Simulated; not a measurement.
**Al2Fe2HCl: two electronic states of one cell**

An SCF can end in more than one state. Here Al2Fe2HCl, two films stacked, is run from each state found earlier: which lies lowest, and what else changes?

Method: DFT, r2SCAN, plane waves, PAW.

## Step 1: The system as given

Cell: a = 3.290 Å, b = 3.195 Å, c = 9.092 Å, α = 81.51°, β = 87.63°, γ = 70.65°. Nearest neighbours (Å): H1: 1 Fe at 2.29; Cl2: 1 Al at 1.79; Fe3: 1 Al at 2.05, 1 H at 2.29; Fe4: 4 Al at 2.11 to 2.39, 1 Fe at 2.42; Al5: 3 Fe at 2.05 to 2.29; Al6: 1 Cl at 1.79.

Coordinates:

```
H Cl Fe Al
1.0
     3.28907    0.06723    0.06659
     0.99213    3.02746    0.23938
     0.17892    0.64115    9.06715
H Cl Fe Al
1 1 2 2
Direct
  0.39000 0.91271 0.31284
  0.68986 0.28896 0.10720
  0.15292 0.59221 0.52582
  0.15520 0.61011 0.79100
  0.65561 0.14480 0.65266
  0.66048 0.14793 0.92568
```

The states: A, Fe3 up, Fe4 up (collinear spin); B, Fe3 up, Fe4 down (collinear spin). Each run reads its own saved solution as saved_state.

## Step 2: State A: the run

File input.yaml:

```yaml
crystal:
  lattice:
    - [3.289069, 0.067226, 0.06659]
    - [0.992131, 3.027463, 0.239375]
    - [0.17892, 0.641153, 9.067153]
  atoms:
    - { symbol: H, position: [0.390005, 0.91271, 0.312845] }
    - { symbol: Cl, position: [0.689861, 0.288958, 0.107199] }
    - { symbol: Fe, position: [0.152924, 0.592212, 0.525821], spin: 4.0 }
    - { symbol: Fe, position: [0.155196, 0.610105, 0.790998], spin: 4.0 }
    - { symbol: Al, position: [0.655612, 0.144796, 0.652664] }
    - { symbol: Al, position: [0.660484, 0.147929, 0.925681] }
kpoints:
  mp_grid: { grid: [6, 6, 2], shift: [0.0, 0.5, 0.5] }
magnetization:
  spin_polarized: true
scf:
  occupations: { method: gaussian, width: 0.0518 }
  lower_state_search: "off"
  max_iter: 200
hamiltonian:
  pseudopotentials: { kind: paw }
  xc: r2scan
basis:
  ecutwfc: 500
  fft_grid_basis: typed
output:
  forces: true
  stress: true
  eigenvalues: true
  populations: true
  elf: true
  write_potential: true
  volumetric_format: npy
  dos:
    e_range: [-12, 8]
    de: 0.05
    projected: { site_lists: { Al: [Al], Cl: [Cl], Fe: [Fe], H: [H] } }
checkpoint:
  read: saved_state
```

Log, shortened:

```text
Warning: RAYON_NUM_THREADS=1 ignored (pool sized by the plan → 1); use --threads N
[...]
Pseudopotentials: kind: paw
Pseudopotential: H, paw, valence charge 1, recommended cutoff 500 eV (meta_gga), H.paw
Pseudopotential: Cl, paw, valence charge 7, recommended cutoff 500 eV (meta_gga), Cl.paw
Pseudopotential: Fe, paw, valence charge 16, recommended cutoff 500 eV (meta_gga), Fe.paw
Pseudopotential: Al, paw, valence charge 3, recommended cutoff 500 eV (meta_gga), Al.paw
Functional definition: r2SCAN
[...]
Crystal: 6 atoms, lattice volume = 89.186 Å³
Basis set: ecut = 500 eV, 2261 PW (Γ), exchange–correlation on 96×96×288 points (64 copies of the dense FFT grid, shifted against one another)
Bands: 33, of which v1, the nominal top of the filled ones, is band 23 counted from 1 (22 counted from 0)
Symmetry: 1 space group operations
Space group: P1 (ITA 1), of the structure as read, at distance tolerance 4.5e-5 Å
Magnetic group: BNS 1.1 (UNI 1), of the structure as read, at distance tolerance 4.5e-5 Å
k-points: 36 of 72 (time reversal used)
[...]
Starting moments: Σ|m| = 8 μB on 2 of 6 sites; this step starts from the density that it was given
[...]
SCF iter   1: F=-11146.786915 eV  HF=-11146.419835 eV  |F-HF|=3.67e-1  |Δ(HF+E_count)|=         —  Δρ=1.04e-2 (↑3.71e-3 ↓1.04e-2)  dr2=1.09e-2  dr2_τ=1.14e-2  dr2_m=3.59e-2  M=4.515 μB ∫|m|=5.442 μB  β_m=0.30  ethr=2.98e-5  ⟨swp⟩=2.0  Hψ=16163  notcnv=0
[...]
SCF converged after 14 iterations
Magnetization: 4.5005 μB (25.2502 up, 20.7498 down)
Absolute magnetization: 5.4542 μB (∫|ρ↑−ρ↓|, with the PAW one-centre terms)
Spin contamination: 0.3199 ħ² per cell (⟨S²⟩ above its minimum at these occupations)
Per-site moments (μB) at R_I (Å): [(-0.0751103336626721, 0.9429200433602749), (0.00597584937856829, 0.7376033698402287), (2.5715870235771594, 0.8467021799648061), (1.89886871742712, 0.870317390302896), (-0.05033495965908392, 0.8467021799648061), (-0.011138471982416076, 0.7376033698402287)]
Free energy (F): -11146.836503 eV
[...]
E sigma→0 (E₀):  -11146.835271 eV
Entropy (-TS):   -0.002465 eV (-0.411 meV/atom)
Fermi energy:    8.197972 eV
[...]
--- Forces (eV/Å), atoms counted from 1 ---
  atom   1  H     -0.45763904    -0.41924950     1.93842051
  atom   2  Cl     1.40423510     2.82864772    10.06220469
  atom   3  Fe    -1.71514011     2.41248896    -4.17081765
  atom   4  Fe    -0.90154599     1.14368201    -1.56187391
  atom   5  Al     1.57877885    -1.56490315     0.48036279
  atom   6  Al     0.09133693    -4.40064378    -6.74845075
[...]
--- Stress (GPa, compression-positive) ---
        7.403053     -21.808077      11.992035
      -21.808490      16.987770       1.134341
       11.991907       1.134281      44.095246
  P = ⅓ Tr σ = 22.8287 GPa (228.287 kbar)
--- Band table (eV; the first three rows and the last of 72) ---
[...]
--- Löwdin populations: 6 sites ---
  site symbol       q [e]    m [muB]
     0      H      1.2868    -0.0858
     1     Cl      7.1438     0.0095
     2     Fe     15.3215     2.8604
     3     Fe     15.6795     2.0568
     4     Al      3.3643    -0.1985
     5     Al      2.7574    -0.0894
  spilling = 0.009709 (of n_electrons = 46.000000)
```

Run time: 49 s. Hardware: 1 thread of an x86-64 CPU, shared host; peak memory 0.64 GiB.

## Step 3: State A: levels and charges

Counts of states in windows (eV from the Fermi level; tetrahedra), total and projected:

```
from    to  total    up  down  Al s  Al p  Cl p  Fe d   H s
-8.0  -7.0   1.53  0.78  0.75  0.37  0.26  0.62  0.06  0.02
-7.0  -6.0   2.35  1.26  1.09  0.30  0.40  1.26  0.20  0.04
-6.0  -5.0   1.91  0.97  0.93  0.12  0.39  0.97  0.24  0.04
-5.0  -4.0   3.73  2.42  1.32  0.13  0.79  1.13  1.45  0.03
-4.0  -3.0   5.12  4.05  1.06  0.13  0.43  0.83  3.49  0.08
-3.0  -2.0   5.47  3.95  1.52  0.11  0.43  0.16  4.31  0.24
-2.0  -1.0   3.90  1.35  2.55  0.09  0.48  0.18  2.39  0.50
-1.0   0.0   2.91  0.92  1.99  0.13  0.38  0.11  1.78  0.29
 0.0   1.0   3.24  0.76  2.48  0.14  0.48  0.10  2.10  0.18
 1.0   2.0   3.05  0.75  2.30  0.14  0.50  0.05  1.97  0.14
 2.0   3.0   1.74  0.65  1.09  0.15  0.56  0.04  0.65  0.12
 3.0   4.0   1.50  0.71  0.79  0.16  0.58  0.04  0.34  0.08
 4.0   5.0   1.86  0.94  0.92  0.22  0.69  0.05  0.24  0.05
```

Gathered by element (positive charge: electrons given up):

```
element  atoms  Löwdin charge (e)  sphere moment, size (μB)
      H      1              -0.29                      0.07
     Cl      1              -0.14                      0.01
     Fe      2     +0.32 to +0.68              1.90 to 2.57
     Al      2     -0.36 to +0.24              0.01 to 0.05
```

The Löwdin projection spills 1.0 % of the electrons and depends on the orbitals chosen; where it disagrees with Bader's partition, neither is an observable.

The main site moments: Fe3 up, Fe4 up.

## Step 4: Run from state B

Changes to input.yaml since step 2:

```diff
@@ -9,3 +9,3 @@
     - { symbol: Fe, position: [0.152924, 0.592212, 0.525821], spin: 4.0 }
-    - { symbol: Fe, position: [0.155196, 0.610105, 0.790998], spin: 4.0 }
+    - { symbol: Fe, position: [0.155196, 0.610105, 0.790998], spin: -4.0 }
     - { symbol: Al, position: [0.655612, 0.144796, 0.652664] }
```

Log, shortened:

```text
Warning: RAYON_NUM_THREADS=1 ignored (pool sized by the plan → 1); use --threads N
[...]
[... 6 set-up lines as earlier in the session ...]
[...]
Crystal: 6 atoms, lattice volume = 89.186 Å³
Basis set: ecut = 500 eV, 2261 PW (Γ), exchange–correlation on 96×96×288 points (64 copies of the dense FFT grid, shifted against one another)
Bands: 33, of which v1, the nominal top of the filled ones, is band 23 counted from 1 (22 counted from 0)
[... 1 set-up line as earlier in the session ...]
[...]
Entropy (-TS):   -0.002977 eV (-0.496 meV/atom)
Fermi energy:    8.143183 eV
[...]
--- Forces (eV/Å), atoms counted from 1 ---
  atom   1  H     -0.48891238    -0.41401641     1.85806501
  atom   2  Cl     1.43251733     2.82181220    10.06006853
  atom   3  Fe    -1.56774538     2.19729896    -4.87189862
  atom   4  Fe    -0.99707947     1.35535584    -0.48805911
  atom   5  Al     1.52993918    -1.47345947     0.19254112
  atom   6  Al     0.09127476    -4.48698091    -6.75060899
[...]
--- Stress (GPa, compression-positive) ---
        6.779262     -21.211871      12.098776
      -21.212001      15.893312       1.715552
       12.098619       1.715266      48.725172
  P = ⅓ Tr σ = 23.7992 GPa (237.992 kbar)
--- Band table (eV; the first three rows and the last of 72) ---
[...]
--- Löwdin populations: 6 sites ---
  site symbol       q [e]    m [muB]
     0      H      1.2655    -0.2190
     1     Cl      7.1456    -0.0396
     2     Fe     15.3692     2.6920
     3     Fe     15.6483    -2.0334
     4     Al      3.3738    -0.2097
     5     Al      2.7577     0.0339
  spilling = 0.009563 (of n_electrons = 46.000000)
```

It took 46 s on 1 thread of an x86-64 CPU, shared host; peak memory 0.66 GiB.

## Step 5: What state B looks like

Counts of states in windows (eV from the Fermi level; tetrahedra), total and projected:

```
from    to  total    up  down  Al s  Al p  Cl p  Fe d   H s
-8.0  -7.0   1.50  0.70  0.79  0.36  0.26  0.61  0.06  0.02
-7.0  -6.0   2.24  1.09  1.15  0.29  0.38  1.22  0.16  0.04
-6.0  -5.0   1.93  1.01  0.92  0.15  0.38  1.01  0.21  0.05
-5.0  -4.0   3.14  1.63  1.51  0.12  0.73  1.11  0.96  0.03
-4.0  -3.0   5.76  3.25  2.51  0.14  0.51  0.88  3.96  0.09
-3.0  -2.0   4.74  2.16  2.58  0.08  0.38  0.16  3.72  0.21
-2.0  -1.0   3.94  2.16  1.78  0.15  0.50  0.16  2.38  0.54
-1.0   0.0   3.74  1.61  2.13  0.12  0.46  0.13  2.50  0.27
 0.0   1.0   2.83  1.46  1.38  0.09  0.41  0.09  1.84  0.18
 1.0   2.0   3.10  1.47  1.64  0.15  0.46  0.06  2.05  0.12
 2.0   3.0   1.97  0.88  1.10  0.15  0.62  0.04  0.79  0.12
 3.0   4.0   1.38  0.70  0.67  0.14  0.52  0.03  0.33  0.08
 4.0   5.0   1.87  0.95  0.92  0.23  0.70  0.05  0.26  0.05
```

Gathered by element (positive charge: electrons given up):

```
element  atoms  Löwdin charge (e)  sphere moment, size (μB)
      H      1              -0.27                      0.18
     Cl      1              -0.14                      0.03
     Fe      2     +0.35 to +0.63              1.86 to 2.41
     Al      2     -0.37 to +0.24              0.01 to 0.04
```

Löwdin charges rest on a small set of atomic orbitals that misses 1.0 % of the electrons, so they need not add up to the cell's charge and can differ from Bader's even in sign.

The main site moments: Fe3 up, Fe4 down.

## Step 6: The states side by side

```
state  free energy (meV/atom)  largest site moment (μB)  size of the net moment (μB/cell)  gap (eV)  pressure (GPa)  largest force (eV/Å)  SCF cycles
    A                     0.0                      2.57                              4.50     metal            22.8                 10.55          14
    B                    71.3                      2.41                              0.24     metal            23.8                 10.55          14
```

What this shows: State A wins by 71.3 meV per atom over B. At the same volume their pressures differ by 1.0 GPa. Every run converged, so convergence alone does not show that a state is the lowest.

Caveats: the k mesh is coarse if the cell is a metal; atoms or cell far from equilibrium.
